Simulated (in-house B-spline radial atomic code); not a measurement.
# Cn⁷⁴⁺: excited configurations in jj coupling

Aim: the energies of several excited configurations of Cn⁷⁴⁺ above a reference configuration, each from its own self-consistent run.

Method: Dirac-Hartree-Fock, average of configuration, Fermi nucleus, basis-set limit. Code: in-house B-spline radial atomic code version 1.

### Step 1. The system

| Property | Result |
| --- | --- |
| element | copernicium (Z = 112) |
| charge | +74 |
| electrons | 38 |
| configuration | 1s2 2s2 2p6 3s2 3p6 3d10 4s2 4p6 4d-2 |
| Hamiltonian | Dirac-Coulomb |
| nucleus | Fermi, rms radius 6.072 fm |

In configurations, a minus sign after the shell means j = l − 1/2 and a plus sign j = l + 1/2; the count of electrons follows.

The configuration is taken from the isoelectronic series, and need not be the lowest at this charge.

The run's settings:

```ini
Z = 112
electrons = 38.0
configuration = 1s2 2s2 2p6 3s2 3p6 3d10 4s2 4p6 4d-2
hamiltonian = dirac
method = hf
spin_polarised = False
nucleus = fermi
rms_radius = 6.071585889341805
mass_number = 285
atomic_mass = 285.177227
speed_of_light = 137.035999084
```

The reference is known from an earlier run: -42239.495714 hartree in all. Up to eight levels, counted from the top:

| orbital | occupation | energy (eV) | <r> (bohr) |
| --- | --- | --- | --- |
| 3p1/2 | 2 | -14899.7 | 0.09745 |
| 3p3/2 | 4 | -12171.1 | 0.1197 |
| 3d3/2 | 4 | -11441.8 | 0.1021 |
| 3d5/2 | 6 | -10965.4 | 0.1082 |
| 4s1/2 | 2 | -7288.10 | 0.2137 |
| 4p1/2 | 2 | -7057.98 | 0.2080 |
| 4p3/2 | 4 | -6109.27 | 0.2404 |
| 4d3/2 | 2 | -5797.54 | 0.2272 |

### Step 2. 1s2 2s2 2p6 3s2 3p6 3d-4 3d+5 4s2 4p6 4d+2 7g+1

The settings differ from step 1 so:

```diff
@@ -2,3 +2,3 @@
 electrons = 38.0
-configuration = 1s2 2s2 2p6 3s2 3p6 3d10 4s2 4p6 4d-2
+configuration = 1s2 2s2 2p6 3s2 3p6 3d-4 3d+5 4s2 4p6 4d+2 7g+1
 hamiltonian = dirac
```

The program writes no log. Results of the run, from its result record (rounded, main fields):

```text
status: converged
iterations: 8
energy [hartree]: {"total": -41882.8890222, "kinetic": 61858.8912391, "nuclear": -109576.923237, "coulomb": 6289.8663376, "exact_exchange": -454.723362168}
breit [hartree]: {"gaunt": 83.34112, "retardation": -8.112822, "frequency_dependence": -2.553851}
qed [hartree]: {"uehling": -30.96843, "wichmann_kroll": 1.956894}
recoil [hartree]: 0.04206941
orbitals [hartree, bohr; first row names the columns]:
  - ["name", "occ", "eps", "<r>"]
  - ["1s1/2", 2.0, -7262.2052, 0.009823]
  - ["2s1/2", 2.0, -1634.8218, 0.040212]
  - ["2p1/2", 2.0, -1596.1774, 0.03123]
  - ["2p3/2", 4.0, -1196.5084, 0.044507]
  - ["3s1/2", 2.0, -571.67217, 0.10519]
  - ["3p1/2", 2.0, -554.05756, 0.097165]
  - ["3p3/2", 4.0, -452.87118, 0.11933]
  - ["3d3/2", 4.0, -426.76305, 0.10168]
  - ["3d5/2", 5.0, -409.41519, 0.10765]
  - ["4s1/2", 2.0, -271.38265, 0.21249]
  - ["4p1/2", 2.0, -262.43098, 0.20663]
  - ["4p3/2", 4.0, -227.92843, 0.23872]
  - ["4d5/2", 2.0, -210.14291, 0.23342]
  - ["7g9/2", 1.0, -58.604622, 0.82393]
sum_r [bohr^k]: {"-1": 979.2555, "1": 5.251452, "2": 1.599523}
energy_minus_base [hartree]: 356.606692
```

Wall time 1.2 s (1 thread, shared host).

energy_minus_base is the energy less that of the reference run.

### Step 3. 1s2 2s2 2p6 3s2 3p6 3d10 4s2 4p6 4d-1 8f-1

The settings differ from step 2 so:

```diff
@@ -2,3 +2,3 @@
 electrons = 38.0
-configuration = 1s2 2s2 2p6 3s2 3p6 3d-4 3d+5 4s2 4p6 4d+2 7g+1
+configuration = 1s2 2s2 2p6 3s2 3p6 3d10 4s2 4p6 4d-1 8f-1
 hamiltonian = dirac
```

Main fields:

```text
status: converged
iterations: 8
energy [hartree]: {"total": -42072.4825825, "kinetic": 62048.714603, "nuclear": -110050.486647, "coulomb": 6395.05060529, "exact_exchange": -465.761144225}
breit [hartree]: {"gaunt": 83.87462, "retardation": -8.165041, "frequency_dependence": -2.553721}
qed [hartree]: {"uehling": -30.95587, "wichmann_kroll": 1.956108}
recoil [hartree]: 0.04206592
orbitals [hartree, bohr; first row names the columns]:
  - ["name", "occ", "eps", "<r>"]
  - ["1s1/2", 2.0, -7257.8616, 0.0098229]
  - ["2s1/2", 2.0, -1630.6085, 0.040222]
  - ["2p1/2", 2.0, -1591.9266, 0.031237]
  - ["2p3/2", 4.0, -1192.3897, 0.044532]
  - ["3s1/2", 2.0, -569.06606, 0.10539]
  - ["3p1/2", 2.0, -551.14863, 0.097386]
  - ["3p3/2", 4.0, -450.72924, 0.11962]
  - ["3d3/2", 4.0, -423.96799, 0.10204]
  - ["3d5/2", 6.0, -406.52772, 0.1081]
  - ["4s1/2", 2.0, -270.48971, 0.21317]
  - ["4p1/2", 2.0, -261.84496, 0.20742]
  - ["4p3/2", 4.0, -227.02498, 0.23966]
  - ["4d3/2", 1.0, -215.68426, 0.22626]
  - ["8f5/2", 1.0, -46.002808, 1.1416]
sum_r [bohr^k]: {"-1": 983.4833, "1": 5.449111, "2": 2.252045}
energy_minus_base [hartree]: 167.013132
```

Wall time 1.4 s (1 thread, shared host).

### Step 4. 1s2 2s2 2p6 3s2 3p6 3d-4 3d+5 4s2 4p6 4d-1 4d+1 8s1

The settings differ from step 3 so:

```diff
@@ -2,3 +2,3 @@
 electrons = 38.0
-configuration = 1s2 2s2 2p6 3s2 3p6 3d10 4s2 4p6 4d-1 8f-1
+configuration = 1s2 2s2 2p6 3s2 3p6 3d-4 3d+5 4s2 4p6 4d-1 4d+1 8s1
 hamiltonian = dirac
```

Main fields:

```text
status: converged
iterations: 8
energy [hartree]: {"total": -41883.8834355, "kinetic": 61885.6717347, "nuclear": -109598.467673, "coulomb": 6283.0812805, "exact_exchange": -454.168778028}
breit [hartree]: {"gaunt": 83.46772, "retardation": -8.119265, "frequency_dependence": -2.54835}
qed [hartree]: {"uehling": -30.98416, "wichmann_kroll": 1.957786}
recoil [hartree]: 0.04205304
orbitals [hartree, bohr; first row names the columns]:
  - ["name", "occ", "eps", "<r>"]
  - ["1s1/2", 2.0, -7262.1297, 0.009823]
  - ["2s1/2", 2.0, -1634.8738, 0.040214]
  - ["2p1/2", 2.0, -1596.2744, 0.031234]
  - ["2p3/2", 4.0, -1196.5036, 0.04451]
  - ["3s1/2", 2.0, -571.87085, 0.1052]
  - ["3p1/2", 2.0, -554.27798, 0.097174]
  - ["3p3/2", 4.0, -453.0578, 0.11933]
  - ["3d3/2", 4.0, -427.08444, 0.10168]
  - ["3d5/2", 5.0, -409.52849, 0.1077]
  - ["4s1/2", 2.0, -271.64643, 0.21249]
  - ["4p1/2", 2.0, -263.00198, 0.20665]
  - ["4p3/2", 4.0, -228.04234, 0.23877]
  - ["4d3/2", 1.0, -216.68297, 0.22522]
  - ["4d5/2", 1.0, -210.36926, 0.23343]
  - ["8s1/2", 1.0, -53.373327, 1.054]
sum_r [bohr^k]: {"-1": 979.4483, "1": 5.473849, "2": 2.065067}
energy_minus_base [hartree]: 355.612279
```

Run time: 1.5 s. Hardware: 1 thread, shared host.

### Step 5. 1s2 2s2 2p6 3s2 3p6 3d-3 3d+6 4s2 4p6 4d+2 5p+1

The settings differ from step 4 so:

```diff
@@ -2,3 +2,3 @@
 electrons = 38.0
-configuration = 1s2 2s2 2p6 3s2 3p6 3d-4 3d+5 4s2 4p6 4d-1 4d+1 8s1
+configuration = 1s2 2s2 2p6 3s2 3p6 3d-3 3d+6 4s2 4p6 4d+2 5p+1
 hamiltonian = dirac
```

Main fields:

```text
status: converged
iterations: 8
energy [hartree]: {"total": -41943.2289184, "kinetic": 61891.7959984, "nuclear": -109712.122169, "coulomb": 6332.42804598, "exact_exchange": -455.330793336}
breit [hartree]: {"gaunt": 83.28822, "retardation": -8.145964, "frequency_dependence": -2.587464}
qed [hartree]: {"uehling": -30.96872, "wichmann_kroll": 1.95696}
recoil [hartree]: 0.0421617
orbitals [hartree, bohr; first row names the columns]:
  - ["name", "occ", "eps", "<r>"]
  - ["1s1/2", 2.0, -7261.0468, 0.0098231]
  - ["2s1/2", 2.0, -1633.7291, 0.040211]
  - ["2p1/2", 2.0, -1594.8127, 0.031221]
  - ["2p3/2", 4.0, -1195.6389, 0.044512]
  - ["3s1/2", 2.0, -570.48448, 0.10518]
  - ["3p1/2", 2.0, -552.22389, 0.097184]
  - ["3p3/2", 4.0, -451.93205, 0.1193]
  - ["3d3/2", 3.0, -425.46102, 0.10169]
  - ["3d5/2", 6.0, -408.28364, 0.10767]
  - ["4s1/2", 2.0, -270.30769, 0.21254]
  - ["4p1/2", 2.0, -261.26972, 0.20674]
  - ["4p3/2", 4.0, -226.9242, 0.23884]
  - ["4d5/2", 2.0, -209.15683, 0.23346]
  - ["5p3/2", 1.0, -136.00373, 0.40249]
sum_r [bohr^k]: {"-1": 980.4626, "1": 4.836927, "2": 1.014311}
energy_minus_base [hartree]: 296.266796
```

Wall time 1.4 s (1 thread, shared host).

### Step 6. Configuration 1s2 2s2 2p6 3s2 3p6 3d10 4s2 4p6 4d+1 8s1

The settings differ from step 5 so:

```diff
@@ -2,3 +2,3 @@
 electrons = 38.0
-configuration = 1s2 2s2 2p6 3s2 3p6 3d-3 3d+6 4s2 4p6 4d+2 5p+1
+configuration = 1s2 2s2 2p6 3s2 3p6 3d10 4s2 4p6 4d+1 8s1
 hamiltonian = dirac
```

Main fields:

```text
status: converged
iterations: 8
energy [hartree]: {"total": -42073.6808256, "kinetic": 62049.2159167, "nuclear": -110049.095091, "coulomb": 6391.94739021, "exact_exchange": -465.749041047}
breit [hartree]: {"gaunt": 83.81932, "retardation": -8.16846, "frequency_dependence": -2.558067}
qed [hartree]: {"uehling": -30.97305, "wichmann_kroll": 1.957083}
recoil [hartree]: 0.04207943
orbitals [hartree, bohr; first row names the columns]:
  - ["name", "occ", "eps", "<r>"]
  - ["1s1/2", 2.0, -7258.0011, 0.0098229]
  - ["2s1/2", 2.0, -1630.7624, 0.040221]
  - ["2p1/2", 2.0, -1591.9905, 0.031234]
  - ["2p3/2", 4.0, -1192.5978, 0.044532]
  - ["3s1/2", 2.0, -569.16376, 0.10539]
  - ["3p1/2", 2.0, -551.19866, 0.097382]
  - ["3p3/2", 4.0, -450.82939, 0.11962]
  - ["3d3/2", 4.0, -423.91745, 0.10204]
  - ["3d5/2", 6.0, -406.69712, 0.10808]
  - ["4s1/2", 2.0, -270.5188, 0.21313]
  - ["4p1/2", 2.0, -261.55573, 0.20736]
  - ["4p3/2", 4.0, -227.17682, 0.23957]
  - ["4d5/2", 1.0, -209.52645, 0.2343]
  - ["8s1/2", 1.0, -53.305661, 1.0553]
sum_r [bohr^k]: {"-1": 983.4715, "1": 5.370174, "2": 2.028182}
energy_minus_base [hartree]: 165.814889
```

It took 1.1 s on 1 thread, shared host.

### Step 7. 1s2 2s2 2p6 3s2 3p6 3d10 4s2 4p6 4d+2

The settings differ from step 6 so:

```diff
@@ -2,3 +2,3 @@
 electrons = 38.0
-configuration = 1s2 2s2 2p6 3s2 3p6 3d10 4s2 4p6 4d+1 8s1
+configuration = 1s2 2s2 2p6 3s2 3p6 3d10 4s2 4p6 4d+2
 hamiltonian = dirac
```

Main fields:

```text
status: converged
iterations: 8
energy [hartree]: {"total": -42227.3947461, "kinetic": 62189.2355868, "nuclear": -110463.695137, "coulomb": 6516.52141919, "exact_exchange": -469.456614684}
breit [hartree]: {"gaunt": 83.98673, "retardation": -8.205692, "frequency_dependence": -2.560871}
qed [hartree]: {"uehling": -30.95088, "wichmann_kroll": 1.955792}
recoil [hartree]: 0.04207594
orbitals [hartree, bohr; first row names the columns]:
  - ["name", "occ", "eps", "<r>"]
  - ["1s1/2", 2.0, -7254.1253, 0.0098229]
  - ["2s1/2", 2.0, -1626.8979, 0.040225]
  - ["2p1/2", 2.0, -1588.0799, 0.031236]
  - ["2p3/2", 4.0, -1188.8003, 0.04454]
  - ["3s1/2", 2.0, -565.77029, 0.10545]
  - ["3p1/2", 2.0, -547.74503, 0.097447]
  - ["3p3/2", 4.0, -447.55713, 0.11975]
  - ["3d3/2", 4.0, -420.47495, 0.10215]
  - ["3d5/2", 6.0, -403.38175, 0.10819]
  - ["4s1/2", 2.0, -267.96884, 0.21364]
  - ["4p1/2", 2.0, -258.89408, 0.2079]
  - ["4p3/2", 4.0, -224.90997, 0.24028]
  - ["4d5/2", 2.0, -207.05372, 0.23521]
sum_r [bohr^k]: {"-1": 987.1726, "1": 4.557878, "2": 0.8532903}
energy_minus_base [hartree]: 12.1009682
```

Wall time 0.87 s (1 thread, shared host).

Radial density 4πr²n(r) and radial functions P(r) = rR(r):

| r (bohr) | 4πr²n | 4p3/2 | 4d5/2 |
| --- | --- | --- | --- |
| 0.000902 | 66.59 | 0.0126 | 0.0001 |
| 0.00129 | 93.78 | 0.0237 | 0.0002 |
| 0.00185 | 126.8 | 0.0443 | 0.0006 |
| 0.00265 | 161.7 | 0.0814 | 0.0016 |
| 0.00380 | 191.0 | 0.1469 | 0.0043 |
| 0.00545 | 203.9 | 0.2572 | 0.0114 |
| 0.00781 | 194.2 | 0.4303 | 0.0296 |
| 0.0112 | 173.8 | 0.6736 | 0.0740 |
| 0.0161 | 174.4 | 0.9511 | 0.1766 |
| 0.0230 | 207.8 | 1.1217 | 0.3845 |
| 0.0330 | 221.7 | 0.9287 | 0.7546 |
| 0.0473 | 182.7 | 0.1220 | 1.2459 |
| 0.0677 | 185.7 | -1.0612 | 1.5531 |
| 0.0971 | 204.3 | -1.4930 | 1.0561 |
| 0.139 | 114.3 | -0.0538 | -0.5516 |
| 0.199 | 72.98 | 2.0547 | -2.1661 |
| 0.286 | 39.66 | 2.1396 | -2.0322 |
| 0.409 | 4.040 | 0.7439 | -0.7417 |
| 0.587 | 0.03797 | 0.0726 | -0.0833 |
| 0.841 | 1.449e-05 | 0.0013 | -0.0019 |

On the record's full grid the radial density has clear maxima near r = 0.0054, 0.028, 0.081 bohr.

X-ray form factor of the spherical density:

| sinθ/λ (1/Å) | f (electrons) |
| --- | --- |
| 0 | 38.000 |
| 0.1 | 37.937 |
| 0.2 | 37.750 |
| 0.3 | 37.441 |
| 0.4 | 37.017 |
| 0.6 | 35.850 |
| 0.8 | 34.324 |
| 1 | 32.533 |
| 1.4 | 28.545 |
| 1.8 | 24.596 |
| 2.5 | 18.984 |
| 4 | 12.186 |
| 6 | 7.266 |

### Step 8. Configuration 1s2 2s2 2p6 3s2 3p6 3d10 4s2 4p6 4d-1 4d+1

The settings differ from step 7 so:

```diff
@@ -2,3 +2,3 @@
 electrons = 38.0
-configuration = 1s2 2s2 2p6 3s2 3p6 3d10 4s2 4p6 4d+2
+configuration = 1s2 2s2 2p6 3s2 3p6 3d10 4s2 4p6 4d-1 4d+1
 hamiltonian = dirac
```

Main fields:

```text
status: converged
iterations: 8
energy [hartree]: {"total": -42233.4147726, "kinetic": 62208.0129536, "nuclear": -110493.622559, "coulomb": 6520.93349802, "exact_exchange": -468.738665503}
breit [hartree]: {"gaunt": 84.06473, "retardation": -8.205759, "frequency_dependence": -2.556079}
qed [hartree]: {"uehling": -30.95018, "wichmann_kroll": 1.955752}
recoil [hartree]: 0.04208288
orbitals [hartree, bohr; first row names the columns]:
  - ["name", "occ", "eps", "<r>"]
  - ["1s1/2", 2.0, -7253.8532, 0.0098229]
  - ["2s1/2", 2.0, -1626.681, 0.040226]
  - ["2p1/2", 2.0, -1587.9299, 0.031239]
  - ["2p3/2", 4.0, -1188.5282, 0.044541]
  - ["3s1/2", 2.0, -565.64014, 0.10546]
  - ["3p1/2", 2.0, -547.64912, 0.097451]
  - ["3p3/2", 4.0, -447.41813, 0.11975]
  - ["3d3/2", 4.0, -420.47618, 0.10215]
  - ["3d5/2", 6.0, -403.17654, 0.10821]
  - ["4s1/2", 2.0, -267.90091, 0.21367]
  - ["4p1/2", 2.0, -259.13527, 0.20794]
  - ["4p3/2", 4.0, -224.71077, 0.24036]
  - ["4d3/2", 1.0, -213.07961, 0.22711]
  - ["4d5/2", 1.0, -206.9689, 0.23527]
sum_r [bohr^k]: {"-1": 987.4398, "1": 4.550454, "2": 0.8494799}
energy_minus_base [hartree]: 6.08094172
```

It took 0.79 s on 1 thread, shared host.

### Step 9. Energies above the reference

| net move | configuration | energy above the reference (eV) | largest <r> (bohr) |
| --- | --- | --- | --- |
| 4d3/2 → 4d5/2 | 1s2 2s2 2p6 3s2 3p6 3d10 4s2 4p6 4d-1 4d+1 | 165.47 | 0.240 |
| 2×4d3/2 → 2×4d5/2 | 1s2 2s2 2p6 3s2 3p6 3d10 4s2 4p6 4d+2 | 329.28 | 0.240 |
| 2×4d3/2 → 4d5/2, 8s | 1s2 2s2 2p6 3s2 3p6 3d10 4s2 4p6 4d+1 8s1 | 4512.05 | 1.06 |
| 4d3/2 → 8f5/2 | 1s2 2s2 2p6 3s2 3p6 3d10 4s2 4p6 4d-1 8f-1 | 4544.66 | 1.14 |
| 3d3/2, 2×4d3/2 → 2×4d5/2, 5p3/2 | 1s2 2s2 2p6 3s2 3p6 3d-3 3d+6 4s2 4p6 4d+2 5p+1 | 8061.83 | 0.402 |
| 3d5/2, 4d3/2 → 4d5/2, 8s | 1s2 2s2 2p6 3s2 3p6 3d-4 3d+5 4s2 4p6 4d-1 4d+1 8s1 | 9676.70 | 1.05 |
| 3d5/2, 2×4d3/2 → 2×4d5/2, 7g9/2 | 1s2 2s2 2p6 3s2 3p6 3d-4 3d+5 4s2 4p6 4d+2 7g+1 | 9703.76 | 0.824 |

**Reading.** At the bottom stands 4d3/2 → 4d5/2 (165.47 eV), at the top 3d5/2, 2×4d3/2 → 2×4d5/2, 7g9/2 (9703.76 eV). Koopmans' estimate of the ionisation threshold is 5797.54 eV; 3 configurations exceed it by over 2 % and could autoionise. Two partly filled shells share a symmetry and can mix in the average, which may lower the energy, for: 3d5/2, 4d3/2 → 4d5/2, 8s; 3d5/2, 2×4d3/2 → 2×4d5/2, 7g9/2. These are averages over configurations, without correlation, not spectroscopic levels.
